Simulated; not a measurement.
# NiS (Millerite): the cost of one run

Method: DFT PBE+U (U_eff = 6.2 eV on Ni 3d), scalar-relativistic, plane waves, PAW.

These runs use a low cutoff (300 eV) and a coarse mesh on purpose, to show what cheap settings give: their numbers aren't properties of the material.

## (1) The system as given

Symmetry: R3m, No. 160, trigonal system. The conventional cell has a = 9.619 Å, b = 9.619 Å, c = 3.150 Å, α = 90.00°, β = 90.00°, γ = 120.00°. Ni (site symmetry m) is surrounded by 5 S at 2.26 to 2.38 Å and 2 Ni at 2.53 Å. S (site symmetry m) is surrounded by 5 Ni at 2.26 to 2.38 Å.

Coordinates:

```
CELL_PARAMETERS angstrom
4.80950 2.77677 1.04997
-4.80950 2.77677 1.04997
0.00000 -5.55353 1.04997
ATOMIC_POSITIONS crystal
Ni 0.00019 0.26362 0.00019
Ni 0.00019 0.00019 0.26362
Ni 0.26362 0.00019 0.00019
S 0.72880 0.39160 0.72880
S 0.72880 0.72880 0.39160
S 0.39160 0.72880 0.72880
```

Starting moments: Ni 2.00 μB.

## (2) First run, at the start cell

File input.yaml:

```yaml
crystal:
  lattice:
    - [4.8095, 2.7767661197, 1.0499666667]
    - [-4.8095, 2.7767661197, 1.0499666667]
    - [0.0, -5.5535322393, 1.0499666667]
  atoms:
    - { symbol: Ni, position: [0.00019, 0.26362, 0.00019], spin: 2.0 }
    - { symbol: Ni, position: [0.00019, 0.00019, 0.26362], spin: 2.0 }
    - { symbol: Ni, position: [0.26362, 0.00019, 0.00019], spin: 2.0 }
    - { symbol: S, position: [0.7288, 0.3916, 0.7288] }
    - { symbol: S, position: [0.7288, 0.7288, 0.3916] }
    - { symbol: S, position: [0.3916, 0.7288, 0.7288] }
basis:
  ecutwfc: 300
  ecutrho_ratio: 4
kpoints:
  mp_grid: { grid: [5, 5, 5] }
hamiltonian:
  xc: pbe
  hubbard: { sites: [{ species: Ni, l: d, u_eff: 6.2 }] }
scf:
  occupations: { method: gaussian, width: 0.05 }
output:
  forces: true
  stress: true
  eigenvalues: true
  populations: true
  hubbard: { sites: [{ species: Ni, l: d }] }
magnetization:
  spin_polarized: true
```

The run is started by

```
dft run input.yaml --threads 4 --pin off --max-ram 10240MiB --backend cpu --events-out ev --progress --plain --runs-dir out
```

**Question.** How long does this run take on 4 threads of Intel Xeon 6975P-C (Granite Rapids), shared host, and how much memory does it need?

About 27 s, with a peak of 0.92 GiB.
